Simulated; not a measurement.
# Be3W2N: a trial structure relaxed, part 2 of 2

Aim: relax a trial structure of Be3W2N and see where it ends.

DFT PBE, scalar-relativistic, plane waves, PAW.

**4. Final relaxation**

The end of the coarse run is made exact in the group found at a tolerance of 0.06 Å and reduced to its primitive cell.

File input.yaml:

```yaml
crystal:
  lattice:
    - [3.9914796297, 0.0, 0.0]
    - [0.0, 3.9914796297, 0.0]
    - [0.0, 0.0, 4.9662365217]
  atoms:
    - { symbol: Be, position: [0.5, 0.0, 0.659826467] }
    - { symbol: Be, position: [0.0, 0.5, 0.659826467] }
    - { symbol: Be, position: [0.0, 0.0, 0.4747359571] }
    - { symbol: W, position: [0.5, 0.0, 0.1654878039] }
    - { symbol: W, position: [0.0, 0.5, 0.1654878039] }
    - { symbol: "N", position: [0.0, 0.0, 0.1279209811] }
basis:
  ecutwfc: 420
kpoints:
  mp_grid: { grid: [10, 10, 8] }
hamiltonian:
  xc: pbe
scf:
  occupations: { method: gaussian, width: 0.1 }
output:
  forces: true
  stress: true
  eigenvalues: true
relax:
  adjacent_minimum: "off"
  f_tol: 0.01
  max_steps: 80
  cell: { stress_tol: 0.05 }
```

On the command line:

```
$ dft run input.yaml --threads 1 --pin off --max-ram 2560MiB --backend cpu --events-out ev --progress --plain --runs-dir out
```

Log:

```text
Warning: RAYON_NUM_THREADS=1 ignored (pool sized by the plan → 1); use --threads N
Engine: dft, x86_64-unknown-linux-gnu
Pseudopotentials: kind: paw
Pseudopotential: Be, paw, valence charge 2, recommended cutoff 420 eV (normal), Be.paw
Pseudopotential: W, paw, valence charge 14, recommended cutoff 420 eV (normal), W.paw
Pseudopotential: N, paw, valence charge 5, recommended cutoff 420 eV (normal), N.paw
Functional definition: PBE
  parameter kappa = 0.804
  parameter beta = 0.06672455060314922
  exchange = pbe_x(kappa = kappa, mu = beta*pi^2/3)
  correlation = pbe_c(beta = beta)
Crystal: 6 atoms, lattice volume = 79.122 Å³
Basis set: ecut = 420 eV, 1553 PW (Γ), exchange–correlation on 54×54×72 points (8 copies of the dense FFT grid, shifted against one another)
Bands: 26, of which v1, the nominal top of the filled ones, is band 20 counted from 1 (19 counted from 0)
Symmetry: 8 space group operations
Space group: P4mm (ITA 99), of the structure as read, at distance tolerance 4.3e-5 Å
k-points: 105 of 800 (time reversal used)
Non-local potential: Be, projectors of the file, l = 0: 2, l = 1: 2, l = 2: 1
Non-local potential: W, projectors of the file, l = 0: 3, l = 1: 2, l = 2: 2, l = 3: 1
Non-local potential: N, projectors of the file, l = 0: 2, l = 1: 2, l = 2: 1
PAW form: soft (Blöchl's): semilocal exchange-correlation on the pseudo side does not see the compensation charge
PAW one-centre angular grid: Be, 110 points (default); XC on 64 Gauss nodes
PAW one-centre angular grid: W, 590 points (default); XC on 64 Gauss nodes
PAW one-centre angular grid: N, 110 points (default); XC on 64 Gauss nodes
Initial density: superposition of atomic densities (neutral atoms: chi_scale 0, normalization atom), corrected by the library's trained network
Initial wavefunctions: pseudopotential atomic-orbital guess
Functional: x = pbe(κ = 0.804, μ = 0.2195149727645171), c = pbe(β = 0.06672455060314922)
SCF iter   1: F=—  HF=-21428.670882 eV  |F-HF|=—  |Δ(HF+E_count)|=         —  Δρ=1.16e-2  dr2=1.57e-1  ethr=1.77e-3  ⟨swp⟩=6.1  Hψ=13132  notcnv=0
preconditioner: auto → Kerker (q_TF=auto, 2.425 Å⁻¹)  [metal: Δε(μ)=0.031 eV  Ē_g=7.161 eV  σ=0.100 eV  W_gap=0.17  n_scr=18 (ndim 8)  ℏωp=20.0 eV  f_vac=0.000  D(μ)=1.66/eV (n_scr^D=6)]
SCF iter   2: F=—  HF=-21428.642820 eV  |F-HF|=—  |Δ(HF+E_count)|=   2.81e-2  Δρ=5.90e-3  dr2=4.71e-2  ethr=4.03e-4  ⟨swp⟩=1.4  Hψ=3621  notcnv=0  defer=2
SCF iter   3: F=—  HF=-21428.631839 eV  |F-HF|=—  |Δ(HF+E_count)|=   1.10e-2  Δρ=1.04e-3  dr2=1.25e-3  ethr=1.21e-4  ⟨swp⟩=2.0  Hψ=3632  notcnv=0  defer=2
SCF iter   4: F=—  HF=-21428.631527 eV  |F-HF|=—  |Δ(HF+E_count)|=   3.11e-4  Δρ=3.08e-4  dr2=1.52e-4  ethr=3.19e-6  ⟨swp⟩=2.3  Hψ=3536  notcnv=0  defer=2
SCF iter   5: F=—  HF=-21428.631490 eV  |F-HF|=—  |Δ(HF+E_count)|=   3.72e-5  Δρ=8.27e-5  dr2=7.74e-6  ethr=3.89e-7  ⟨swp⟩=2.0  Hψ=3453  notcnv=0  defer=2
SCF iter   6: F=—  HF=-21428.631776 eV  |F-HF|=—  |Δ(HF+E_count)|=   2.86e-4  Δρ=2.24e-5  dr2=4.28e-7  ethr=1.98e-8  ⟨swp⟩=2.0  Hψ=4370  notcnv=0  defer=16
SCF iter   7: F=-21428.631776 eV  HF=-21428.631776 eV  |F-HF|=1.09e-10  |Δ(HF+E_count)|=   5.90e-8  Δρ=4.10e-6  dr2=1.40e-8  ethr=2.56e-10  ⟨swp⟩=10.0  Hψ=11944  notcnv=0
SCF 1 converged in 7 iterations: F = -21428.631776 eV  dr2 = 1.40e-8
relax step   1: F+E_penalty+E_count = -21428.63177558 eV  Δ(F+E_penalty+E_count) = +0.000e0 eV  max|allowed force component| = 5.126e-2 eV/Å  Δτ_max = 0.0000 Å  P = +0.066 GPa  Ω = 79.122 Å³  (7 SCF iters, dr2 threshold 1.00e-7 eV, accepted)
Crystal: 6 atoms, lattice volume = 79.006 Å³
Initial density: handed on by an earlier stage of this run
Initial wavefunctions: those handed on with the density
iter 1 solved again at ethr=7.41e-7 eV; its pass at ethr=3.10e-3 eV (dr2=2.89e-4 eV) is discarded
SCF iter   1: F=—  HF=-21428.632486 eV  |F-HF|=—  |Δ(HF+E_count)|=         —  Δρ=6.33e-4  dr2=4.38e-4  ethr=7.41e-7  ⟨swp⟩=3.0  Hψ=14936  notcnv=0
preconditioner: auto → Kerker (q_TF=auto, 2.425 Å⁻¹)  [metal: Δε(μ)=0.009 eV  Ē_g=7.076 eV  σ=0.100 eV  W_gap=0.05  n_scr=18 (ndim 8)  ℏωp=20.0 eV  f_vac=0.000  D(μ)=1.82/eV (n_scr^D=14)]
SCF iter   2: F=—  HF=-21428.632706 eV  |F-HF|=—  |Δ(HF+E_count)|=   2.20e-4  Δρ=3.50e-4  dr2=1.47e-4  ethr=7.41e-7  ⟨swp⟩=1.3  Hψ=3056  notcnv=0
SCF iter   3: F=—  HF=-21428.632666 eV  |F-HF|=—  |Δ(HF+E_count)|=   3.99e-5  Δρ=5.31e-5  dr2=4.83e-6  ethr=3.76e-7  ⟨swp⟩=2.5  Hψ=3784  notcnv=0
iter 4 did not close the SCF: its close was put off for the readings that it lacked (scf_convergence_deferred on its scf_iter line)
SCF iter   4: F=-21428.632665 eV  HF=-21428.632665 eV  |F-HF|=1.66e-7  |Δ(HF+E_count)|=   1.15e-6  Δρ=1.83e-5  dr2=3.97e-7  ethr=1.24e-8  ⟨swp⟩=2.2  Hψ=3789  notcnv=0
iter 5 did not close the SCF: its close was put off for the readings that it lacked (scf_convergence_deferred on its scf_iter line)
SCF iter   5: F=-21428.632665 eV  HF=-21428.632665 eV  |F-HF|=9.45e-9  |Δ(HF+E_count)|=   7.18e-8  Δρ=4.86e-6  dr2=2.96e-8  ethr=1.02e-9  ⟨swp⟩=2.1  Hψ=3622  notcnv=0
SCF iter   6: F=-21428.632665 eV  HF=-21428.632665 eV  |F-HF|=2.22e-10  |Δ(HF+E_count)|=   2.00e-9  Δρ=1.25e-6  dr2=1.82e-9  ethr=7.58e-11  ⟨swp⟩=1.8  Hψ=7477  notcnv=0
SCF 2 converged in 6 iterations: F = -21428.632665 eV  dr2 = 1.82e-9
relax step   2: F+E_penalty+E_count = -21428.63266515 eV  Δ(F+E_penalty+E_count) = -8.896e-4 eV  max|allowed force component| = 4.789e-2 eV/Å  Δτ_max = 0.0024 Å  P = -0.033 GPa  Ω = 79.006 Å³  energy of the carried Pulay correction = +1.070e-4 eV  (6 SCF iters, dr2 threshold 6.00e-7 eV, accepted)
Crystal: 6 atoms, lattice volume = 79.070 Å³
iter 1 solved again at ethr=2.20e-7 eV; its pass at ethr=3.10e-3 eV (dr2=8.60e-5 eV) is discarded
SCF iter   1: F=—  HF=-21428.632532 eV  |F-HF|=—  |Δ(HF+E_count)|=         —  Δρ=2.60e-4  dr2=9.86e-5  ethr=2.20e-7  ⟨swp⟩=2.0  Hψ=14022  notcnv=0
preconditioner: auto → Kerker (q_TF=auto, 2.425 Å⁻¹)  [metal: Δε(μ)=0.011 eV  Ē_g=7.081 eV  σ=0.100 eV  W_gap=0.06  n_scr=18 (ndim 8)  ℏωp=20.0 eV  f_vac=0.000  D(μ)=1.85/eV (n_scr^D=14)]
SCF iter   2: F=—  HF=-21428.632811 eV  |F-HF|=—  |Δ(HF+E_count)|=   2.78e-4  Δρ=1.40e-4  dr2=3.07e-5  ethr=2.20e-7  ⟨swp⟩=1.0  Hψ=2730  notcnv=0
SCF iter   3: F=—  HF=-21428.632803 eV  |F-HF|=—  |Δ(HF+E_count)|=   7.46e-6  Δρ=2.03e-5  dr2=8.47e-7  ethr=7.87e-8  ⟨swp⟩=2.2  Hψ=3514  notcnv=0
iter 4 did not close the SCF: its close was put off for the readings that it lacked (scf_convergence_deferred on its scf_iter line)
SCF iter   4: F=-21428.632803 eV  HF=-21428.632803 eV  |F-HF|=4.66e-9  |Δ(HF+E_count)|=   2.78e-7  Δρ=5.19e-6  dr2=1.53e-8  ethr=2.17e-9  ⟨swp⟩=2.0  Hψ=3583  notcnv=0
iter 5 did not close the SCF: its close was put off for the readings that it lacked (scf_convergence_deferred on its scf_iter line)
SCF iter   5: F=-21428.632803 eV  HF=-21428.632803 eV  |F-HF|=1.60e-10  |Δ(HF+E_count)|=   1.67e-9  Δρ=1.22e-6  dr2=8.92e-10  ethr=3.91e-11  ⟨swp⟩=2.0  Hψ=3920  notcnv=0
SCF iter   6: F=-21428.632803 eV  HF=-21428.632803 eV  |F-HF|=2.55e-11  |Δ(HF+E_count)|=  5.82e-11  Δρ=2.91e-7  dr2=7.66e-11  ethr=2.29e-12  ⟨swp⟩=1.1  Hψ=7108  notcnv=0
SCF 3 converged in 6 iterations: F = -21428.632803 eV  dr2 = 7.66e-11
relax step   3: F+E_penalty+E_count = -21428.63280294 eV  Δ(F+E_penalty+E_count) = -1.378e-4 eV  max|allowed force component| = 1.893e-2 eV/Å  Δτ_max = 0.0021 Å  P = -0.040 GPa  Ω = 79.070 Å³  energy of the carried Pulay correction = +4.756e-5 eV  (6 SCF iters, dr2 threshold 1.43e-7 eV, accepted)
Crystal: 6 atoms, lattice volume = 79.062 Å³
iter 1 solved again at ethr=2.39e-8 eV; its pass at ethr=3.10e-3 eV (dr2=9.31e-6 eV) is discarded
SCF iter   1: F=—  HF=-21428.632535 eV  |F-HF|=—  |Δ(HF+E_count)|=         —  Δρ=8.46e-5  dr2=9.62e-6  ethr=2.39e-8  ⟨swp⟩=2.2  Hψ=12738  notcnv=0
preconditioner: auto → Kerker (q_TF=auto, 2.425 Å⁻¹)  [metal: Δε(μ)=0.011 eV  Ē_g=7.081 eV  σ=0.100 eV  W_gap=0.06  n_scr=18 (ndim 8)  ℏωp=20.0 eV  f_vac=0.000  D(μ)=1.84/eV (n_scr^D=14)]
SCF iter   2: F=—  HF=-21428.632826 eV  |F-HF|=—  |Δ(HF+E_count)|=   2.90e-4  Δρ=4.53e-5  dr2=3.36e-6  ethr=2.39e-8  ⟨swp⟩=2.4  Hψ=4031  notcnv=0
SCF iter   3: F=—  HF=-21428.632825 eV  |F-HF|=—  |Δ(HF+E_count)|=   9.66e-7  Δρ=9.59e-6  dr2=6.45e-8  ethr=8.62e-9  ⟨swp⟩=2.0  Hψ=3801  notcnv=0
iter 4 did not close the SCF: its close was put off for the readings that it lacked (scf_convergence_deferred on its scf_iter line)
SCF iter   4: F=-21428.632825 eV  HF=-21428.632825 eV  |F-HF|=5.07e-9  |Δ(HF+E_count)|=   1.28e-8  Δρ=2.14e-6  dr2=6.88e-9  ethr=1.65e-10  ⟨swp⟩=2.1  Hψ=3821  notcnv=0
iter 5 did not close the SCF: its close was put off for the readings that it lacked (scf_convergence_deferred on its scf_iter line)
SCF iter   5: F=-21428.632825 eV  HF=-21428.632825 eV  |F-HF|=8.37e-11  |Δ(HF+E_count)|=   1.39e-9  Δρ=6.19e-7  dr2=4.13e-10  ethr=1.76e-11  ⟨swp⟩=2.0  Hψ=3723  notcnv=0
SCF iter   6: F=-21428.632825 eV  HF=-21428.632825 eV  |F-HF|=3.64e-12  |Δ(HF+E_count)|=  2.18e-11  Δρ=1.83e-7  dr2=4.55e-11  ethr=1.06e-12  ⟨swp⟩=1.3  Hψ=7150  notcnv=0
SCF 4 converged in 6 iterations: F = -21428.632825 eV  dr2 = 4.55e-11
relax step   4: F+E_penalty+E_count = -21428.63282458 eV  Δ(F+E_penalty+E_count) = -2.164e-5 eV  max|allowed force component| = 3.851e-3 eV/Å  Δτ_max = 0.0008 Å  P = -0.004 GPa  Ω = 79.062 Å³  energy of the carried Pulay correction = +5.578e-5 eV  (6 SCF iters, dr2 threshold 2.24e-8 eV, accepted)
Initial wavefunctions: pseudopotential atomic-orbital guess (no wavefunctions were taken with the density)
iter 1 solved again at ethr=1.47e-6 eV; its pass at ethr=3.10e-3 eV (dr2=5.74e-4 eV) is discarded
SCF iter   1: F=—  HF=-21428.632480 eV  |F-HF|=—  |Δ(HF+E_count)|=         —  Δρ=3.46e-5  dr2=5.68e-8  ethr=1.47e-6  ⟨swp⟩=2.7  Hψ=19125  notcnv=0
eigensolver tolerance schedule: the retry pair's looser diagonalisation over-reported the residual by 10102.01 of it (diagonalisation noise at an unbounded share of the residual, at the tolerance the schedule requests for it); recorded, not acted on — ethr = c·dr2/N_el stays at c = 1.0e-1
SCF iter   2: F=—  HF=-21428.632776 eV  |F-HF|=—  |Δ(HF+E_count)|=   2.96e-4  Δρ=1.72e-5  dr2=1.27e-8  ethr=1.46e-10  ⟨swp⟩=4.0  Hψ=6496  notcnv=0
SCF iter   3: F=—  HF=-21428.632777 eV  |F-HF|=—  |Δ(HF+E_count)|=   8.35e-7  Δρ=8.47e-6  dr2=2.78e-9  ethr=3.26e-11  ⟨swp⟩=1.0  Hψ=2734  notcnv=0
iter 4 did not close the SCF: its close was put off for the readings that it lacked (scf_convergence_deferred on its scf_iter line)
SCF iter   4: F=-21428.632777 eV  HF=-21428.632777 eV  |F-HF|=1.09e-11  |Δ(HF+E_count)|=   2.63e-7  Δρ=2.13e-7  dr2=2.10e-11  ethr=7.12e-12  ⟨swp⟩=2.1  Hψ=3403  notcnv=0
iter 5 did not close the SCF: its close was put off for the readings that it lacked (scf_convergence_deferred on its scf_iter line)
SCF iter   5: F=-21428.632777 eV  HF=-21428.632777 eV  |F-HF|=1.09e-11  |Δ(HF+E_count)|=  3.64e-12  Δρ=8.46e-8  dr2=3.69e-12  ethr=1.00e-12  ⟨swp⟩=1.0  Hψ=2730  notcnv=0
iter 6 did not close the SCF: its close was put off for the readings that it lacked (scf_convergence_deferred on its scf_iter line)
SCF iter   6: F=-21428.632777 eV  HF=-21428.632777 eV  |F-HF|=7.28e-12  |Δ(HF+E_count)|=    0.00e0  Δρ=3.34e-8  dr2=4.33e-13  ethr=1.00e-12  ⟨swp⟩=1.0  Hψ=2730  notcnv=0
iter 7 did not close the SCF: its close was put off for the readings that it lacked (scf_convergence_deferred on its scf_iter line)
SCF iter   7: F=-21428.632777 eV  HF=-21428.632777 eV  |F-HF|=7.28e-12  |Δ(HF+E_count)|=    0.00e0  Δρ=1.19e-8  dr2=4.86e-14  ethr=1.00e-12  ⟨swp⟩=1.0  Hψ=2730  notcnv=0
SCF iter   8: F=-21428.632777 eV  HF=-21428.632777 eV  |F-HF|=7.28e-12  |Δ(HF+E_count)|=    0.00e0  Δρ=2.33e-9  dr2=3.02e-15  ethr=1.00e-12  ⟨swp⟩=1.8  Hψ=6165  notcnv=0
SCF 5 converged in 8 iterations: F = -21428.632777 eV  dr2 = 3.02e-15
relax step   5: F+E_penalty+E_count = -21428.63277747 eV  Δ(F+E_penalty+E_count) = +4.712e-5 eV  max|allowed force component| = 3.820e-3 eV/Å  Δτ_max = 0.0000 Å  P = -0.005 GPa  Ω = 79.062 Å³  stress off target by 2.09e-2 GPa  SCF on the basis re-selected at this cell (its energy is not comparable with the rows above)  (8 SCF iters)
basis re-selected at this cell: Δ(F+E_penalty+E_count) = +4.712e-5 eV, ΔP = -0.001 GPa vs the last step (what re-selecting the basis moved, of the pressure what is left beyond the Pulay correction that the steps carried, after the strain that the cell walked since its last selection, with what the two solves' SCF thresholds leave and, on support functions, any second-order correction that the steps lacked; it is no measure of the basis error at this ecutwfc). This SCF's stress stands 2.09e-2 GPa from its target on what of the cell is left free (relax.cell.stress_tol is 5.00e-2 GPa) and its largest allowed force component is 3.82e-3 eV/Å (relax.f_tol is 1.00e-2 eV/Å): within both
SCF converged after 8 iterations
Free energy (F): -21428.632777 eV
Harris-Foulkes:  -21428.632777 eV  (|F-HF|=7.28e-12)
Internal energy: -21428.623580 eV  (E = F + TS)
E sigma→0 (E₀):  -21428.628179 eV
Entropy (-TS):   -0.009197 eV (-1.533 meV/atom)
Fermi energy:    11.429179 eV
--- Per-component energies (eV) ---
  E_band       = -422.722279
  E_kinetic    = 1086.957521
  E_local      = -3177.897317  (includes V_loc(G=0)·N_el)
  E_nonlocal   = 62.701698
  E_hartree    = 1244.489603
  E_xc         = -648.003907
  E_vxc        = -609.493790  (∫ρ·V_xc dr)
  E_paw        = -17431.469070  (= ΣΔE_a)
  E_vpaw       = -273.969546  (= ΣTr[D̂ρ^β])
  E_aug_tail   = -0.000052  (compensation charges beyond the density's cutoff)
  E_ewald      = -2565.402056
  E_smearing   = -0.009197  (= −TS)
  E_closure    = 0.000000  (closes the sum)
  Σ components = -21428.632777   (vs F -21428.632777, Δ=0.00e0)
--- Forces (eV/Å), atoms counted from 1 ---
  atom   1  Be    -0.00000000    -0.00000000     0.00128510
  atom   2  Be     0.00000000     0.00000000     0.00128510
  atom   3  Be    -0.00000000    -0.00000000    -0.00381946
  atom   4  W      0.00000000     0.00000000    -0.00099157
  atom   5  W     -0.00000000    -0.00000000    -0.00099157
  atom   6  N     -0.00000000     0.00000000     0.00323866
  max |Σ_I F_I| component: 6.25e-6 eV/Å
--- Stress (GPa, compression-positive) ---
        0.003378      -0.000000      -0.000000
       -0.000000       0.003378       0.000000
       -0.000000       0.000000      -0.020933
  P = ⅓ Tr σ = -0.0047 GPa (-0.047 kbar)
--- Band table (eV; the first three rows and the last of 105) ---
  k-point 0: bands = ["-62.6794", "-62.5948", "-27.3584", "-27.3584", "-26.9539", "-26.8055", "-26.5977", "-26.5977", "-6.3734", "4.1634", "5.6999", "7.2689", "7.2689", "7.4591", "7.7310", "8.8513", "8.8513", "10.0233", "11.8570", "11.9932", "11.9932", "13.1537", "13.1537", "13.5664", "14.0417", "15.7071"]
  k-point 1: bands = ["-62.6794", "-62.5948", "-27.3584", "-27.3584", "-26.9538", "-26.8054", "-26.5977", "-26.5977", "-6.3724", "4.1840", "5.7439", "7.2776", "7.2776", "7.4821", "7.7328", "8.7254", "8.7254", "10.0505", "11.0788", "12.2233", "12.2233", "13.1540", "13.1540", "14.0414", "14.2979", "15.4355"]
  k-point 2: bands = ["-62.6794", "-62.5948", "-27.3584", "-27.3584", "-26.9536", "-26.8051", "-26.5977", "-26.5977", "-6.3699", "4.2325", "5.8711", "7.3025", "7.3025", "7.5549", "7.7372", "8.4642", "8.4642", "9.9459", "10.1203", "12.6083", "12.6083", "13.3428", "13.3428", "14.0398", "14.9082", "15.1437"]
  k-point 104: bands = ["-62.6368", "-62.6368", "-27.7107", "-27.1289", "-26.8757", "-26.8757", "-26.7489", "-26.4099", "-3.7465", "2.6967", "2.6967", "3.5610", "7.7723", "8.1528", "8.1528", "9.5246", "9.6319", "9.6319", "10.3377", "10.3377", "12.1922", "13.0643", "13.6002", "13.7387", "14.2461", "16.9146"]
--- Relaxed structure (4 steps of the walk, 4 accepted, 1 SCFs on fresh bases) ---
  F+E_penalty+E_count = -21428.63277747 eV   max|allowed force component| = 3.820e-3 eV/Å   (the final SCF, on the basis selected at the relaxed cell)
  cell:  # Å, volume = 79.0615 Å³
    - [3.995699848725667, 0.0, -1.0027608086989767e-32]
    - [0.0, 3.995699848725667, 0.0]
    - [-1.2476444358215547e-32, 0.0, 4.951985256693096]
  atoms:
    - { symbol: Be, position: [0.5, 0.0, 0.6595605416595525] }
    - { symbol: Be, position: [4.78489358676134e-34, 0.5, 0.6595605416595525] }
    - { symbol: Be, position: [2.131087059650009e-34, 0.0, 0.4746299272975956] }
    - { symbol: W, position: [0.5, 0.0, 0.16579578404804235] }
    - { symbol: W, position: [-9.690414742936849e-34, 0.5, 0.16579578404804235] }
    - { symbol: N, position: [-1.4515517519502912e-33, 0.0, 0.12794290128721492] }
```

It took 65 s on 1 thread of Intel Xeon Platinum 8488C (Sapphire Rapids), shared host; peak memory 0.53 GiB.

Relaxation path:

| step | E - E(step 1) (eV/cell) | largest force component (eV/Å) | pressure (GPa) | volume (Å³) |
| --- | --- | --- | --- | --- |
| 1 | 0.0000 | 0.0513 | 0.07 | 79.12 |
| 2 | -0.0009 | 0.0479 | -0.03 | 79.01 |
| 3 | -0.0010 | 0.0189 | -0.04 | 79.07 |
| 4 | -0.0010 | 0.0039 | 0.00 | 79.06 |
| 5 | -0.0010 | 0.0038 | 0.00 | 79.06 |

Step 1 is the start. Step 5 repeats the geometry before it on a plane-wave basis chosen anew for that cell, so its energy need not be comparable with the rows above.

|  | before | after | change |
| --- | --- | --- | --- |
| a (Å) | 3.991 | 3.996 | +0.1 % |
| b (Å) | 3.991 | 3.996 | +0.1 % |
| c (Å) | 4.966 | 4.952 | -0.3 % |
| volume (Å³/atom) | 13.19 | 13.18 | -0.1 % |
| shortest distance (Å) | 1.722 | 1.717 | -0.3 % |
| space group (0.01 Å) | P4mm | P4mm | same |

The run keeps the 8 symmetry operations of the start, so it could not have lowered the symmetry.

**5. Results**

This closing draws on all 2 parts. Changes of volume or cell count from the first structure of part 1.

```
                                                              quantity                                                                      value
                                symmetry at the end (tolerance 0.05 Å)                                                  space group P4mm (No. 99)
                                                     conventional cell  a = 3.996 Å, b = 3.996 Å, c = 4.952 Å, α = 90.00°, β = 90.00°, γ = 90.00°
                                                                volume                                                              13.18 Å³/atom
energy over the elements (uncorrected; H, N, O, F and Cl as molecules)                                                              +0.55 eV/atom
                                                       gap on the mesh                                                               none (metal)
```

In words: The space group P4mm (No. 99) is kept, and the volume per atom shrinks by 1.0 % from the first guess. The formation energy is positive, so the separate elements lie lower. No finished test with a distortion of lower symmetry is shown, so the end may be a saddle point. The runs treat W without spin-orbit coupling. Some metallic runs here have no spin polarisation while others do; where cell and settings agree, the difference is what magnetism gains. Other magnetic orders were not searched.
